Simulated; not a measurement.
# CsGdS2 (R-3m): the equilibrium volume

Aim: the volume at which the pressure of CsGdS2 (R-3m) vanishes. The start comes from a prototype table, not from a measured structure.

Method: DFT PBEsol+U (U_eff = 6 eV on Gd 4f), scalar-relativistic, plane waves, PAW.

3 further runs of the same task are left out: 1 that didn't finish, 2 set aside as unsound or not needed. Runs told in other sessions of the task aren't counted.

## 1. The system as given

It takes space group R-3m (No. 166, trigonal). The conventional cell has a = 4.228 Å, b = 4.228 Å, c = 23.024 Å, α = 90.00°, β = 90.00°, γ = 120.00°. Cs (site symmetry -3m) is surrounded by 6 S at 3.36 Å. Around Gd (site symmetry -3m) lie 6 S at 2.88 Å. S (site symmetry 3m) has 3 Gd at 2.88 Å and 3 Cs at 3.36 Å in its first shell of neighbours.

Structure file:

```
Cs Gd S
1.0
     2.11405    1.22055    7.67482
    -2.11405    1.22055    7.67482
     0.00000   -2.44110    7.67482
Cs Gd S
1 1 2
Cartesian
  0.0000 0.0000 11.5122
  0.0000 0.0000 0.0000
  0.0000 0.0000 6.1406
  0.0000 0.0000 16.8838
```

The moments start at Gd 7.00 μB.

## 2. At the starting volume (PBEsol+U, 6×6×6 mesh)

Contents of input.yaml:

```yaml
crystal:
  lattice:
    - [2.11405404, 1.22054967, 7.6748229]
    - [-2.11405404, 1.22054967, 7.6748229]
    - [0.0, -2.44109934, 7.6748229]
  atoms:
    - { symbol: Cs, position: [0.5, 0.5, 0.5] }
    - { symbol: Gd, position: [0.0, 0.0, 0.0], spin: 7.0 }
    - { symbol: S, position: [0.2667, 0.2667, 0.2667] }
    - { symbol: S, position: [0.7333, 0.7333, 0.7333] }
basis:
  ecutwfc: 420
kpoints:
  mp_grid: { grid: [6, 6, 6] }
hamiltonian:
  xc: pbesol
  hubbard: { sites: [{ species: Gd, l: f, u_eff: 6.0 }] }
scf:
  occupations: { method: gaussian, width: 0.1 }
  lower_state_search: "off"
output:
  forces: true
  stress: true
  eigenvalues: true
  populations: true
  hubbard: { sites: [{ species: Gd, l: f }] }
magnetization:
  spin_polarized: true
```

The run is started by

```console
$ dft run input.yaml --threads 8 --pin off --max-ram 14336MiB --backend cpu --events-out ev --progress --plain --runs-dir out
```

What it wrote, cut to the lines that bear on the results:

```text
Warning: RAYON_NUM_THREADS=8 ignored (pool sized by the plan → 8); use --threads N
[...]
Cs: projections on atomic orbitals take those of the free atom [Kr 4d10] 5s2 5p6 6s1, of charge +0.00 (hamiltonian.pseudopotentials.projection_atoms); the dataset's partial waves leave at most 8.5e-6 of an orbital's norm unspanned inside its sphere
Gd: projections on atomic orbitals take those of the free atom [Kr 4d10] 4f7 5s2 5p6 5d1 6s2, of charge +0.00 (hamiltonian.pseudopotentials.projection_atoms); the dataset's partial waves leave at most 2.5e-4 of an orbital's norm unspanned inside its sphere
S: projections on atomic orbitals take those of the free atom [Ne] 3s2 3p4, of charge +0.00 (hamiltonian.pseudopotentials.projection_atoms); the dataset's partial waves leave at most 1.6e-7 of an orbital's norm unspanned inside its sphere
[...]
Pseudopotentials: kind: paw
Pseudopotential: Cs, paw, valence charge 9, recommended cutoff 420 eV (normal), Cs.paw
Pseudopotential: Gd, paw, valence charge 18, recommended cutoff 420 eV (normal), Gd.paw
Pseudopotential: S, paw, valence charge 6, recommended cutoff 420 eV (normal), S.paw
Functional definition: PBEsol
[...]
Crystal: 4 atoms, lattice volume = 118.820 Å³
Basis set: ecut = 420 eV, 2311 PW (Γ), FFT grids on a1−a3, a2−a3, a3, exchange–correlation on 60×60×108 points (8 copies of the dense FFT grid, shifted against one another)
[...]
Free energy (F): -16590.671317 eV
[...]
E sigma→0 (E₀):  -16590.671317 eV
Fermi energy:    7.440905 eV
[...]
--- Forces (eV/Å), atoms counted from 1 ---
  atom   1  Cs    -0.00000000     0.00000000     0.00000000
  atom   2  Gd    -0.00000000     0.00000000    -0.00000000
  atom   3  S      0.00000000     0.00000000     0.97818868
  atom   4  S      0.00000000    -0.00000000    -0.97818868
[...]
--- Stress (GPa, compression-positive) ---
       -3.701020       0.000000       0.000000
        0.000000      -3.701020      -0.000000
        0.000000       0.000000      -0.492640
  P = ⅓ Tr σ = -2.6316 GPa (-26.316 kbar)
--- Band table (eV; the first three rows and the last of 64) ---
[... band rows left out ...]
[...]
Occupation matrices written to <dir>
--- Löwdin populations: 4 sites ---
  site symbol       q [e]    m [muB]
     0     Cs      8.2121    -0.0017
     1     Gd     17.2708     7.0983
     2      S      6.6763    -0.0519
     3      S      6.6763    -0.0519
  spilling = 0.004221 (of n_electrons = 39.000000)
--- Occupation matrices: 1 shell (run DFT+U table (all-electron-ortho-atomic); ε = 1.24e-4) ---
  Gd1 f_4F: site group D3d (-3m)
  Gd1 f_4F up     Tr n = 6.9978  λ = 1.000 1.000 1.000 1.000 1.000 1.000 1.000  [7× z3 0.14 (T1u 0.43) Eu(0.57)]
  Gd1 f_4F dn     Tr n = 0.0309  λ = 0.000 0.002 0.002 0.003 0.007 0.007 0.010  [z3 0.60 (A2u 1.00) A2u(1.00) | 2× xz2 0.44 (T2u 1.00) Eu(1.00) | x(x2-3y2) 1.00 (T2u 1.00) A1u(1.00) | 2× z(x2-y2) 0.44 (T1u 1.00) Eu(1.00) | y(3x2-y2) 0.60 (T1u 1.00) A2u(1.00)]
  Tr n, λ and their labels are of the run-group-symmetrised matrices; stabiliser: 12 of 24 elements of G0×{1,Θ} (closed), max defect 3.8e-15 at τ = 2.6e-5
```

Run time: 4 s. Hardware: 8 threads of Arm Neoverse V2, shared host; peak memory 0.76 GiB.

Read off: volume 29.705 Å³/atom, pressure -2.63 GPa, mesh gap 1.73 eV, spin moments in the atoms' spheres Gd 7.00 μB.

## 3. Relaxing cell and atoms (PBEsol+U, 6×6×6 mesh)

input.yaml, as its differences from that of step 2:

```diff
@@ -7,3 +7,3 @@
     - { symbol: Cs, position: [0.5, 0.5, 0.5] }
-    - { symbol: Gd, position: [0.0, 0.0, 0.0], spin: 7.0 }
+    - { symbol: Gd, position: [0.0, 0.0, 0.0], spin: 7.7 }
     - { symbol: S, position: [0.2667, 0.2667, 0.2667] }
@@ -19,3 +19,2 @@
   occupations: { method: gaussian, width: 0.1 }
-  lower_state_search: "off"
 output:
@@ -28 +27,6 @@
   spin_polarized: true
+relax:
+  adjacent_minimum: "off"
+  f_tol: 0.05
+  max_steps: 80
+  cell: { stress_tol: 0.5 }
```

The run is started by

```console
$ dft run input.yaml --threads 8 --pin off --max-ram 14336MiB --backend cpu --events-out ev --progress --plain --runs-dir out
```

What it wrote:

```text
Warning: RAYON_NUM_THREADS=8 ignored (pool sized by the plan → 8); use --threads N
basis.fft_grid_basis auto: the FFT boxes are laid along the combinations [[1, 0, -1], [0, 1, -1], [0, 0, 1]] of the cell's own vectors, 4.228, 4.228 and 8.054 Å long. The dense box has 30×30×54 points. Along the cell's own vectors, as sized, it would have 54×54×54, 3.24 times as many. Of the 12 symmetry operations that the crystal satisfies within crystal.symmetry.tolerance (time reversal apart; of a slab, those that keep its plane) the dense box along the cell's own vectors carries 12, and the one as laid loses 8 of those. basis.fft_grid_basis: typed keeps the cell's own vectors: state it where this run's energies or levels are differenced outside the engine with another run's, or held beside a run that keeps those vectors.
Cs: projections on atomic orbitals take those of the free atom [Kr 4d10] 5s2 5p6 6s1, of charge +0.00 (hamiltonian.pseudopotentials.projection_atoms); the dataset's partial waves leave at most 8.5e-6 of an orbital's norm unspanned inside its sphere
Gd: projections on atomic orbitals take those of the free atom [Kr 4d10] 4f7 5s2 5p6 5d1 6s2, of charge +0.00 (hamiltonian.pseudopotentials.projection_atoms); the dataset's partial waves leave at most 2.5e-4 of an orbital's norm unspanned inside its sphere
S: projections on atomic orbitals take those of the free atom [Ne] 3s2 3p4, of charge +0.00 (hamiltonian.pseudopotentials.projection_atoms); the dataset's partial waves leave at most 1.6e-7 of an orbital's norm unspanned inside its sphere
Engine: dft, aarch64-unknown-linux-gnu
Pseudopotentials: kind: paw
Pseudopotential: Cs, paw, valence charge 9, recommended cutoff 420 eV (normal), Cs.paw
Pseudopotential: Gd, paw, valence charge 18, recommended cutoff 420 eV (normal), Gd.paw
Pseudopotential: S, paw, valence charge 6, recommended cutoff 420 eV (normal), S.paw
Functional definition: PBEsol
  exchange = pbesol_x
  correlation = pbesol_c
Crystal: 4 atoms, lattice volume = 118.820 Å³
Basis set: ecut = 420 eV, 2311 PW (Γ), FFT grids on a1−a3, a2−a3, a3, exchange–correlation on 60×60×108 points (8 copies of the dense FFT grid, shifted against one another)
Bands: 29, of which v1, the nominal top of the filled ones, is band 20 counted from 1 (19 counted from 0)
Symmetry: 12 space group operations
Space group: R-3m (ITA 166), of the structure as read, at distance tolerance 4.9e-5 Å
Magnetic group: BNS 166.97 (UNI 1327), of the structure as read, at distance tolerance 4.9e-5 Å
k-points: 32 of 216
Non-local potential: Cs, projectors of the file, l = 0: 3, l = 1: 2, l = 2: 2, l = 3: 2
Non-local potential: Gd, projectors of the file, l = 0: 3, l = 1: 2, l = 2: 2, l = 3: 3
Non-local potential: S, projectors of the file, l = 0: 2, l = 1: 2, l = 2: 2
PAW form: soft (Blöchl's): semilocal exchange-correlation on the pseudo side does not see the compensation charge
PAW frozen core: Cs, regenerated for the run's functional, and the local potential with it (the file was generated under x = pbe(κ = 0.804, μ = 0.2195149727645171), c = pbe(β = 0.06672455060314922))
PAW frozen core: Gd, regenerated for the run's functional, and the local potential with it (the file was generated under x = pbe(κ = 0.804, μ = 0.2195149727645171), c = pbe(β = 0.06672455060314922))
PAW frozen core: S, regenerated for the run's functional, and the local potential with it (the file was generated under x = pbe(κ = 0.804, μ = 0.2195149727645171), c = pbe(β = 0.06672455060314922))
PAW one-centre angular grid: Cs, 194 points (default); XC on 64 Gauss nodes
PAW one-centre angular grid: Gd, 590 points (default); XC on 64 Gauss nodes
PAW one-centre angular grid: S, 110 points (default); XC on 64 Gauss nodes
Initial density: superposition of atomic densities (chi_scale 0.1, normalization cell, long waves kept (reshape's long-wave potential 0.06 eV rms))
Starting moments: Σ|m| = 7.7 μB on 1 of 4 sites
Initial wavefunctions: pseudopotential atomic-orbital guess
Functional: x = pbesol(κ = 0.804, μ = 0.12345679012345678), c = pbesol(β = 0.046)
iter 1 solved again at ethr=1.90e-3 eV; its pass at ethr=3.10e-3 eV (dr2=7.40e-1 eV) is discarded
SCF iter   1: F=—  HF=-16589.825328 eV  |F-HF|=—  |Δ(HF+E_count)|=         —  Δρ=2.41e-2 (↑1.83e-2 ↓2.41e-2)  dr2=7.55e-1  dr2_m=3.57e-1  M=7.000 μB ∫|m|=7.125 μB  β_m=0.30  ethr=1.90e-3  ⟨swp⟩=1.0  Hψ=10646  notcnv=0
Mixer restart at iter 1: flushing history
preconditioner: auto → Resta (q_TF=auto, 2.266 Å⁻¹)  ε∞=4.3  [insulator: Δε(μ)=1.421 eV  Ē_g=10.598 eV  σ=0.100 eV  W_gap=1.00  n_scr=28 (ndim 8)  ℏωp=19.3 eV  f_vac=0.000  D(μ)=0.00/eV (n_scr^D=0)  ε∞_Penn≈4.3]
spin=Collinear: Resta preconditioning applied to the charge; magnetization (m = ρ↑ − ρ↓) channel mixes plain (no charge-response kernel on spin).
SCF iter   2: F=—  HF=-16590.098474 eV  |F-HF|=—  |Δ(HF+E_count)|=   2.73e-1  Δρ=1.94e-2 (↑1.33e-2 ↓1.94e-2)  dr2=4.37e-1  dr2_m=2.17e-1  M=7.000 μB ∫|m|=7.156 μB  β_m=0.63  ethr=1.90e-3  ⟨swp⟩=1.6  Hψ=2246  notcnv=0
SCF iter   3: F=—  HF=-16590.676451 eV  |F-HF|=—  |Δ(HF+E_count)|=   5.78e-1  Δρ=1.62e-3 (↑1.62e-3 ↓1.56e-3)  dr2=1.53e-2  dr2_m=7.01e-5  M=7.000 μB ∫|m|=7.211 μB  β_m=0.64  ethr=1.12e-3  ⟨swp⟩=3.1  Hψ=4506  notcnv=0  defer=151
SCF iter   4: F=—  HF=-16590.669005 eV  |F-HF|=—  |Δ(HF+E_count)|=   7.45e-3  Δρ=1.29e-3 (↑1.29e-3 ↓7.23e-4)  dr2=2.09e-3  dr2_m=7.46e-4  M=7.000 μB ∫|m|=7.206 μB  β_m=0.59  ethr=3.92e-5  ⟨swp⟩=2.4  Hψ=4160  notcnv=0  defer=136
SCF iter   5: F=—  HF=-16590.670544 eV  |F-HF|=—  |Δ(HF+E_count)|=   1.54e-3  Δρ=4.79e-4 (↑4.79e-4 ↓3.52e-4)  dr2=9.11e-4  dr2_m=3.75e-5  M=7.000 μB ∫|m|=7.206 μB  β_m=0.79  ethr=5.35e-6  ⟨swp⟩=2.0  Hψ=3131  notcnv=0  defer=135
SCF iter   6: F=—  HF=-16590.671242 eV  |F-HF|=—  |Δ(HF+E_count)|=   6.98e-4  Δρ=1.07e-4 (↑1.07e-4 ↓1.02e-4)  dr2=6.02e-5  dr2_m=2.94e-6  M=7.000 μB ∫|m|=7.207 μB  β_m=0.87  ethr=2.34e-6  ⟨swp⟩=2.0  Hψ=3091  notcnv=0  defer=135
SCF iter   7: F=—  HF=-16590.671313 eV  |F-HF|=—  |Δ(HF+E_count)|=   7.13e-5  Δρ=3.98e-5 (↑2.34e-5 ↓3.98e-5)  dr2=5.61e-6  dr2_m=1.53e-7  M=7.000 μB ∫|m|=7.207 μB  β_m=0.84  ethr=1.54e-7  ⟨swp⟩=2.0  Hψ=3104  notcnv=0  defer=135
SCF iter   8: F=—  HF=-16590.671316 eV  |F-HF|=—  |Δ(HF+E_count)|=   3.38e-6  Δρ=8.34e-6 (↑8.02e-6 ↓8.34e-6)  dr2=4.36e-7  dr2_m=1.45e-8  M=7.000 μB ∫|m|=7.207 μB  β_m=0.92  ethr=1.44e-8  ⟨swp⟩=2.0  Hψ=3094  notcnv=0  defer=135
SCF iter   9: F=-16590.671317 eV  HF=-16590.671317 eV  |F-HF|=3.86e-9  |Δ(HF+E_count)|=   6.50e-7  Δρ=3.91e-6 (↑1.38e-6 ↓3.91e-6)  dr2=3.40e-8  dr2_m=3.50e-9  M=7.000 μB ∫|m|=7.207 μB  ethr=2.56e-10  ⟨swp⟩=10.3  Hψ=9974  notcnv=0
SCF 1 converged in 9 iterations: F = -16590.671317 eV  dr2 = 3.40e-8
relax step   1: F+E_penalty+E_count = -16590.67131707 eV  Δ(F+E_penalty+E_count) = +0.000e0 eV  max|allowed force component| = 9.782e-1 eV/Å  Δτ_max = 0.0000 Å  P = -2.632 GPa  Ω = 118.820 Å³  (9 SCF iters, dr2 threshold 1.00e-7 eV, accepted)
[... 16 lines left out ...]
relax step   2: F+E_penalty+E_count = -16590.79074765 eV  Δ(F+E_penalty+E_count) = -1.194e-1 eV  max|allowed force component| = 7.553e-1 eV/Å  Δτ_max = 0.1945 Å  P = +2.202 GPa  Ω = 112.678 Å³  energy of the carried Pulay correction = +3.670e-4 eV  (7 SCF iters, dr2 threshold 4.00e-7 eV, accepted)
[... 12 lines left out ...]
relax step   3: F+E_penalty+E_count = -16590.88099774 eV  Δ(F+E_penalty+E_count) = -9.025e-2 eV  max|allowed force component| = 6.550e-2 eV/Å  Δτ_max = 0.0893 Å  P = -0.176 GPa  Ω = 114.883 Å³  energy of the carried Pulay correction = +2.330e-4 eV  (6 SCF iters, dr2 threshold 4.00e-7 eV, accepted)
[... 10 lines left out ...]
relax step   4: F+E_penalty+E_count = -16590.88243774 eV  Δ(F+E_penalty+E_count) = -1.440e-3 eV  max|allowed force component| = 6.570e-3 eV/Å  Δτ_max = 0.0054 Å  P = +0.007 GPa  Ω = 114.609 Å³  energy of the carried Pulay correction = +2.495e-4 eV  (5 SCF iters, dr2 threshold 2.68e-7 eV, accepted)
[... 10 lines left out ...]
relax step   5: F+E_penalty+E_count = -16590.88229205 eV  Δ(F+E_penalty+E_count) = +1.457e-4 eV  max|allowed force component| = 6.537e-3 eV/Å  Δτ_max = 0.0000 Å  P = +0.009 GPa  Ω = 114.609 Å³  stress off target by 1.66e-2 GPa  SCF on the basis re-selected at this cell (its energy is not comparable with the rows above)  (4 SCF iters)
basis re-selected at this cell: Δ(F+E_penalty+E_count) = +1.457e-4 eV, ΔP = +0.001 GPa vs the last step (what re-selecting the basis moved, of the pressure what is left beyond the Pulay correction that the steps carried, after the strain that the cell walked since its last selection, with what the two solves' SCF thresholds leave and, on support functions, any second-order correction that the steps lacked; it is no measure of the basis error at this ecutwfc). The dense FFT grid was sized anew with the basis: this SCF ran on 30×30×60 points, the steps before it on 30×30×54, so part of this shift can come from that change (see relax.cell in the input reference). This SCF's stress stands 1.66e-2 GPa from its target on what of the cell is left free (relax.cell.stress_tol is 5.00e-1 GPa) and its largest allowed force component is 6.54e-3 eV/Å (relax.f_tol is 5.00e-2 eV/Å): within both
SCF converged after 4 iterations
Magnetization: 7.0000 μB (23.0000 up, 16.0000 down)
Absolute magnetization: 7.1840 μB (∫|ρ↑−ρ↓|, with the PAW one-centre terms)
Spin contamination: 0.0109 ħ² per cell (⟨S²⟩ above its minimum at these occupations)
Per-site moments (μB) at R_I (Å): [(-0.0018216028027042387, 1.416348482039555), (6.980560598263577, 1.146517317944976), (-0.03776763241074408, 1.146517317944976), (-0.03776763241074469, 1.146517317944977)]
Free energy (F): -16590.882292 eV
Harris-Foulkes:  -16590.882292 eV  (|F-HF|=1.28e-9)
Internal energy: -16590.882292 eV  (E = F + TS)
E sigma→0 (E₀):  -16590.882292 eV
Fermi energy:    7.982927 eV
--- Per-component energies (eV) ---
  E_band       = -126.559243
  E_kinetic    = 762.684864
  E_local      = -3483.080741  (includes V_loc(G=0)·N_el)
  E_nonlocal   = 377.007760
  E_hartree    = 1465.435744
  E_xc         = -599.937150
  E_vxc        = -557.645829  (∫ρ·V_xc dr)
  E_hubbard    = 0.116610  (on-site DFT+U / exact-exchange correction)
  E_vhub       = -20.866637  (the Hubbard potential's part of the band-sum identity)
  E_paw        = -12497.347180  (= ΣΔE_a)
  E_vpaw       = -135.530399  (= ΣTr[D̂ρ^β])
  E_aug_tail   = 0.000002  (compensation charges beyond the density's cutoff)
  E_ewald      = -2616.691430
  E_core_change = 0.929229  (= ΣΔE_core)
  E_smearing   = -0.000000  (= −TS)
  E_closure    = -0.000000  (closes the sum)
  Σ components = -16590.882292   (vs F -16590.882292, Δ=0.00e0)
--- Forces (eV/Å), atoms counted from 1 ---
  atom   1  Cs     0.00000000     0.00000000     0.00000000
  atom   2  Gd    -0.00000000     0.00000000    -0.00000000
  atom   3  S     -0.00000000    -0.00000000     0.00653695
  atom   4  S      0.00000000     0.00000000    -0.00653695
  max |Σ_I F_I| component: 3.24e-32 eV/Å
--- Stress (GPa, compression-positive) ---
        0.016631       0.000000       0.000000
        0.000000       0.016631       0.000000
        0.000000       0.000000      -0.006884
  P = ⅓ Tr σ = 0.0088 GPa (0.088 kbar)
--- Band table (eV; the first three rows and the last of 64) ---
  k-point 0 ↑: bands = ["-36.9756", "-14.4263", "-14.2540", "-14.2540", "-13.8520", "-4.2284", "-3.7016", "-0.3911", "-0.1079", "-0.1079", "0.3106", "0.3106", "0.3189", "0.3442", "0.3442", "0.3873", "0.4548", "4.2068", "5.2528", "5.2528", "7.0171", "7.1180", "7.1180", "9.9765", "10.1850", "10.1850", "10.5799", "12.1296", "12.1296"]
[... 3 lines left out ...]
Occupation matrices written to <dir>
--- Relaxed structure (4 steps of the walk, 4 accepted, 1 SCFs on fresh bases) ---
  F+E_penalty+E_count = -16590.88229205 eV   max|allowed force component| = 6.537e-3 eV/Å   (the final SCF, on the basis selected at the relaxed cell)
  cell:  # Å, volume = 114.6093 Å³
    - [2.0416828429623504, 1.1787661389841528, 7.936932329284768]
    - [-2.0416828429623504, 1.1787661389841528, 7.936932329284768]
    - [6.013238908478758e-34, -2.357532277968305, 7.936932329284768]
  atoms:
    - { symbol: Cs, position: [0.5, 0.5, 0.5] }
    - { symbol: Gd, position: [-3.013704244088474e-19, -3.0137042440884777e-19, -3.0137042440884767e-19] }
    - { symbol: S, position: [0.2715051985793007, 0.2715051985793007, 0.27150519857930067] }
    - { symbol: S, position: [0.7284948014206993, 0.7284948014206993, 0.7284948014206993] }
--- Löwdin populations: 4 sites ---
  site symbol       q [e]    m [muB]
     0     Cs      8.2028    -0.0013
     1     Gd     17.3999     7.0860
     2      S      6.6183    -0.0454
     3      S      6.6183    -0.0454
  spilling = 0.004119 (of n_electrons = 39.000000)
--- Occupation matrices: 1 shell (run DFT+U table (all-electron-ortho-atomic); ε = 1.01e-4) ---
  Gd1 f_4F: site group D3d (-3m)
  Gd1 f_4F up     Tr n = 6.9971  λ = 0.999 0.999 0.999 1.000 1.000 1.000 1.000  [2× z(x2-y2) 0.41 (T1u 1.00) Eu(1.00) | y(3x2-y2) 0.60 (T1u 1.00) A2u(1.00) | x(x2-3y2) 1.00 (T2u 1.00) A1u(1.00) | 3× xz2 0.27 (T2u 0.67) Eu(0.67)]
  Gd1 f_4F dn     Tr n = 0.0362  λ = 0.000 0.003 0.003 0.003 0.008 0.008 0.011  [z3 0.60 (A2u 1.00) A2u(1.00) | 2× xz2 0.44 (T2u 1.00) Eu(1.00) | x(x2-3y2) 1.00 (T2u 1.00) A1u(1.00) | 2× z(x2-y2) 0.44 (T1u 1.00) Eu(1.00) | y(3x2-y2) 0.60 (T1u 1.00) A2u(1.00)]
  Tr n, λ and their labels are of the run-group-symmetrised matrices; stabiliser: 12 of 24 elements of G0×{1,Θ} (closed), max defect 4.6e-15 at τ = 2.1e-5
```

It took 11 s on 8 threads of Arm Neoverse V2, shared host; peak memory 0.8 GiB.

The steps of the relaxation:

```csv
step,energy from step 1 (meV/atom),largest force component (eV/Å),pressure (GPa),volume (Å³/atom)
1,0.0,0.978,-2.63,29.705
2,-29.9,0.755,2.20,28.169
3,-52.4,0.066,-0.18,28.721
4,-52.8,0.007,0.01,28.652
5,-52.7,0.007,0.01,28.652
```

Step 1 is the start. Step 5 repeats the geometry before it on a plane-wave basis chosen anew for the final cell, which leaves the energy as it was. The run keeps the 12 symmetry operations that it found, so it can't reach a distortion that breaks them.

Result: volume 28.652 Å³/atom, pressure 0.01 GPa, gap on the mesh 1.73 eV, spin moments in the atoms' spheres Gd 6.98 μB.

(Continued in part 2 of 2.)
